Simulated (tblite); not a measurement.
# C2H6BCl (SMILES BCCCl) at GFN1-xTB

Aim: a geometry optimisation of C2H6BCl. Input form: a Python script.

The calculation is run with tblite 0.8.0.

19 further runs of the same task are left out: 19 set aside as unsound or not needed.

## (1) The system as given

C2H6BCl: 10 atoms, total charge 0, spin state singlet. As SMILES, `BCCCl`. Geometry: relaxed at GFN2-xTB. This is one conformer, not always the lowest. The run starts from this shape.

Bond lengths: B1–C2 1.573 Å, C2–C3 1.523 Å, C3–Cl4 1.788 Å, B1–H5 1.168 Å, B1–H6 1.167 Å, C2–H7 1.094 Å, C2–H8 1.097 Å, C3–H9 1.090 Å, C3–H10 1.091 Å. Some angles: B1–C2–C3 116.7°, C2–C3–Cl4 110.2°, B1–C2–H7 110.9°, B1–C2–H8 107.3°, C3–C2–H7 108.8°, C3–C2–H8 107.5°, C2–B1–H5 118.8°, C2–B1–H6 121.1°, C2–C3–H9 111.6°, C2–C3–H10 112.2°.

## (2) A structure relaxation at GFN1-xTB

Contents of input.xyz:

```xyz
10
start geometry
B     -1.231510     0.776980    -0.274460
C     -0.329500    -0.500780    -0.109480
C      1.087590    -0.276160     0.400300
Cl     2.027460     0.675340    -0.785760
H     -2.250770     0.676490    -0.835730
H     -0.912260     1.803150     0.181550
H     -0.282240    -1.068780    -1.042720
H     -0.834250    -1.167000     0.600700
H      1.095080     0.293250     1.329250
H      1.630400    -1.212490     0.536330
```

Contents of xtb_job.py:

```python
import json
import numpy as np
from tblite.interface import Calculator
from tblite.interface import symbols_to_numbers
from scipy.optimize import minimize

symbols = list(map(str, np.loadtxt("input.xyz", skiprows=2, usecols=0, dtype=str, ndmin=1)))
numbers = np.array(symbols_to_numbers(symbols))
positions = np.loadtxt("input.xyz", skiprows=2, usecols=(1, 2, 3), ndmin=2) / 0.5291772

tb = Calculator("GFN1-xTB", numbers, positions, charge=0, uhf=0)
tb.set("verbosity", 0)
tb.set("accuracy", 0.01)
last, frames, energies, grads = [None], [], [], []

def fun(x):
    tb.update(x.reshape(-1, 3))
    last[0] = tb.singlepoint(last[0])
    return float(last[0].get('energy')), last[0].get('gradient').ravel()

def show(x):
    e, g = fun(x)
    frames.append(x.reshape(-1, 3).tolist())
    energies.append(e)
    grads.append(g.reshape(-1, 3).tolist())
    print(f"{len(energies) - 1:4d} {e:16.9f} {np.abs(g).max():12.3e} {np.linalg.norm(g):12.3e}")

print("step      energy/Eh       max grad     grad norm")
show(positions.ravel())
opt = minimize(fun, positions.ravel(), jac=True, method="BFGS", callback=show, options={"gtol": 3e-05, "maxiter": 500})
print("converged:", opt.success, "-", opt.message)
fun(opt.x)
res = last[0]
final = opt.x.reshape(-1, 3)
print("final geometry (angstrom)")
for s, p in zip(symbols, final * 0.529177210903):
    print(f"{s:<2} {p[0]:12.6f} {p[1]:12.6f} {p[2]:12.6f}")
print(f"Energy: {res.get('energy'):.8f} Eh")
eps = np.atleast_2d(res.get("orbital-energies")) * 27.211386
occ = np.atleast_2d(res.get("orbital-occupations"))
filled = occ.sum(axis=0) if eps.shape[0] == 1 else occ[0]
homo = np.nonzero(filled > 0.5)[0].max()
print(f"HOMO {eps[0, homo]:.4f} eV")
if homo + 1 < eps.shape[1]:
    print(f"LUMO {eps[0, homo + 1]:.4f} eV, gap {eps[0, homo + 1] - eps[0, homo]:.4f} eV")
mu = res.get("dipole") * 2.541746
print(f"|mu|: {np.linalg.norm(mu):.4f} D, components " + " ".join(f"{c:.4f}" for c in mu))
q = res.get("charges")
print("Charges:", " ".join(f"{s}{i + 1}={c:+.4f}" for i, (s, c) in enumerate(zip(symbols, q))))
out = {k: np.asarray(res.get(k)).tolist() for k in ("energy", "gradient", "charges", "dipole", "orbital-energies", "orbital-occupations")}
out.update(symbols=symbols, positions=(positions * 0.529177210903).tolist(), final=final.tolist(), frames=frames, step_energies=energies, grads=grads, success=bool(opt.success))
json.dump(out, open("results.json", "w"))
```

Command:

```
$ python xtb_job.py
```

Output:

```text
step      energy/Eh       max grad     grad norm
   0    -13.077443365    9.901e-03    1.873e-02
   1    -13.077713003    4.624e-03    1.057e-02
   2    -13.077863930    2.140e-03    4.599e-03
   3    -13.077885576    1.263e-03    3.389e-03
   4    -13.077903225    6.650e-04    1.842e-03
   5    -13.077907290    5.794e-04    1.486e-03
   6    -13.077911294    4.109e-04    1.150e-03
   7    -13.077913083    3.738e-04    9.141e-04
   8    -13.077914382    2.778e-04    7.642e-04
   9    -13.077915336    3.539e-04    7.195e-04
  10    -13.077916238    2.901e-04    6.563e-04
  11    -13.077916886    2.175e-04    5.643e-04
  12    -13.077917402    1.921e-04    5.268e-04
  13    -13.077917919    2.590e-04    5.557e-04
  14    -13.077918498    2.899e-04    5.765e-04
  15    -13.077919037    2.078e-04    5.376e-04
  16    -13.077919509    1.873e-04    5.166e-04
  17    -13.077920035    3.043e-04    5.901e-04
  18    -13.077920798    3.740e-04    7.344e-04
  19    -13.077921817    3.580e-04    8.067e-04
  20    -13.077922774    2.261e-04    6.655e-04
  21    -13.077923355    1.809e-04    4.695e-04
  22    -13.077923699    1.993e-04    4.397e-04
  23    -13.077924085    2.321e-04    5.206e-04
  24    -13.077924669    2.099e-04    6.305e-04
  25    -13.077925384    2.935e-04    6.434e-04
  26    -13.077926012    3.243e-04    5.458e-04
  27    -13.077926488    2.917e-04    5.067e-04
  28    -13.077926998    2.286e-04    5.950e-04
  29    -13.077927796    3.220e-04    7.733e-04
  30    -13.077929026    4.207e-04    9.297e-04
  31    -13.077930566    3.609e-04    9.246e-04
  32    -13.077931841    4.473e-04    7.846e-04
  33    -13.077932895    4.317e-04    7.479e-04
  34    -13.077933993    3.594e-04    8.481e-04
  35    -13.077935420    4.609e-04    9.337e-04
  36    -13.077936795    3.680e-04    8.003e-04
  37    -13.077937639    2.752e-04    5.576e-04
  38    -13.077938108    2.602e-04    5.032e-04
  39    -13.077938621    3.004e-04    6.083e-04
  40    -13.077939441    4.227e-04    7.751e-04
  41    -13.077940682    4.536e-04    8.760e-04
  42    -13.077941900    3.072e-04    7.479e-04
  43    -13.077942627    1.997e-04    5.605e-04
  44    -13.077943181    2.367e-04    5.636e-04
  45    -13.077943855    2.905e-04    7.120e-04
  46    -13.077944919    3.455e-04    8.658e-04
  47    -13.077946385    3.251e-04    8.465e-04
  48    -13.077947284    2.108e-04    5.887e-04
  49    -13.077947760    2.045e-04    4.403e-04
  50    -13.077948105    1.952e-04    4.891e-04
  51    -13.077948650    2.692e-04    6.162e-04
  52    -13.077949459    2.791e-04    6.867e-04
  53    -13.077950174    2.367e-04    5.139e-04
  54    -13.077950488    1.126e-04    2.513e-04
  55    -13.077950575    7.183e-05    1.754e-04
  56    -13.077950624    8.073e-05    1.794e-04
  57    -13.077950701    8.339e-05    1.948e-04
  58    -13.077950807    9.393e-05    2.098e-04
  59    -13.077950900    8.249e-05    2.052e-04
  60    -13.077950987    7.507e-05    2.152e-04
  61    -13.077951072    9.325e-05    2.363e-04
  62    -13.077951191    8.940e-05    2.438e-04
  63    -13.077951360    9.065e-05    2.499e-04
  64    -13.077951543    7.727e-05    2.307e-04
  65    -13.077951680    9.134e-05    2.470e-04
  66    -13.077951805    9.728e-05    2.713e-04
  67    -13.077951988    9.828e-05    3.038e-04
  68    -13.077952281    1.189e-04    3.387e-04
  69    -13.077952744    1.373e-04    3.626e-04
  70    -13.077953329    1.444e-04    3.648e-04
  71    -13.077953695    1.046e-04    3.253e-04
  72    -13.077953945    8.701e-05    2.836e-04
  73    -13.077954099    9.852e-05    2.769e-04
  74    -13.077954260    1.066e-04    2.744e-04
  75    -13.077954481    1.090e-04    2.436e-04
  76    -13.077954681    1.160e-04    1.883e-04
  77    -13.077954763    7.910e-05    1.258e-04
  78    -13.077954790    5.890e-05    1.103e-04
  79    -13.077954811    5.219e-05    1.053e-04
  80    -13.077954838    5.325e-05    9.815e-05
  81    -13.077954863    4.535e-05    8.029e-05
  82    -13.077954874    1.300e-05    3.233e-05
converged: True - Optimization terminated successfully.
final geometry (angstrom)
B     -1.221982     0.766199    -0.272726
C     -0.324030    -0.504061    -0.114991
C      1.090266    -0.270228     0.406071
Cl     2.037624     0.694011    -0.754422
H     -2.314600     0.647053    -0.718073
H     -0.850072     1.841829     0.055943
H     -0.270037    -1.033240    -1.072792
H     -0.832762    -1.197586     0.566996
H      1.071382     0.272602     1.352695
H      1.614211    -1.216578     0.551279
Energy: -13.07795487 Eh
HOMO -12.1836 eV
LUMO -7.8126 eV, gap 4.3710 eV
|mu|: 2.4141 D, components -0.9688 -1.7799 1.3119
Charges: B1=+0.2259 C2=-0.1414 C3=+0.0769 Cl4=-0.1711 H5=-0.0809 H6=-0.0777 H7=+0.0530 H8=+0.0533 H9=+0.0310 H10=+0.0309
```

Wall time 2.5 s (1 thread of Intel Xeon at 2.50GHz (Skylake/Cascade Lake), shared host); peak memory 0.085 GiB.

The path in brief:

```csv
step,energy from the first frame kept (eV),largest force (eV/Å)
0,0.0000,0.6582
4,-0.0125,0.0442
8,-0.0128,0.0189
12,-0.0129,0.0133
16,-0.0130,0.0107
20,-0.0130,0.0137
24,-0.0131,0.0126
28,-0.0132,0.0137
32,-0.0133,0.0243
36,-0.0134,0.0229
40,-0.0135,0.0275
44,-0.0136,0.0140
48,-0.0137,0.0139
52,-0.0138,0.0232
56,-0.0138,0.0043
60,-0.0138,0.0043
64,-0.0138,0.0055
68,-0.0138,0.0088
72,-0.0139,0.0057
76,-0.0139,0.0061
80,-0.0139,0.0028
82,-0.0139,0.0008
```

After the run. Bond lengths: B1–C2 1.564 Å, C2–C3 1.525 Å, C3–Cl4 1.782 Å, B1–H5 1.186 Å, B1–H6 1.185 Å, C2–H7 1.096 Å, C2–H8 1.098 Å, C3–H9 1.091 Å, C3–H10 1.091 Å. Some angles: B1–C2–C3 116.3°, C2–C3–Cl4 110.7°, B1–C2–H7 109.4°, B1–C2–H8 108.0°, C3–C2–H7 109.1°, C3–C2–H8 108.3°, C2–B1–H5 119.0°, C2–B1–H6 122.0°, C2–C3–H9 110.9°, C2–C3–H10 111.0°.

## (3) What came out

At GFN1-xTB:

| quantity | value |
| --- | --- |
| total energy at the end | -13.07795 Eh |
| dipole moment | 2.41 D |
| HOMO energy | -12.18 eV |
| LUMO energy | -7.81 eV |
| HOMO–LUMO gap | 4.37 eV |

**Reading.** At the final geometry: Bond lengths: B1–C2 1.564 Å, C2–C3 1.525 Å, C3–Cl4 1.782 Å, B1–H5 1.186 Å, B1–H6 1.185 Å, C2–H7 1.096 Å, C2–H8 1.098 Å, C3–H9 1.091 Å, C3–H10 1.091 Å. Some angles: B1–C2–C3 116.3°, C2–C3–Cl4 110.7°, B1–C2–H7 109.4°, B1–C2–H8 108.0°, C3–C2–H7 109.1°, C3–C2–H8 108.3°, C2–B1–H5 119.0°, C2–B1–H6 122.0°, C2–C3–H9 110.9°, C2–C3–H10 111.0°. The optimisation took 82 steps and changed the energy by -0.014 eV. Mulliken charges run from -0.17 on Cl4 to +0.23 on B1.
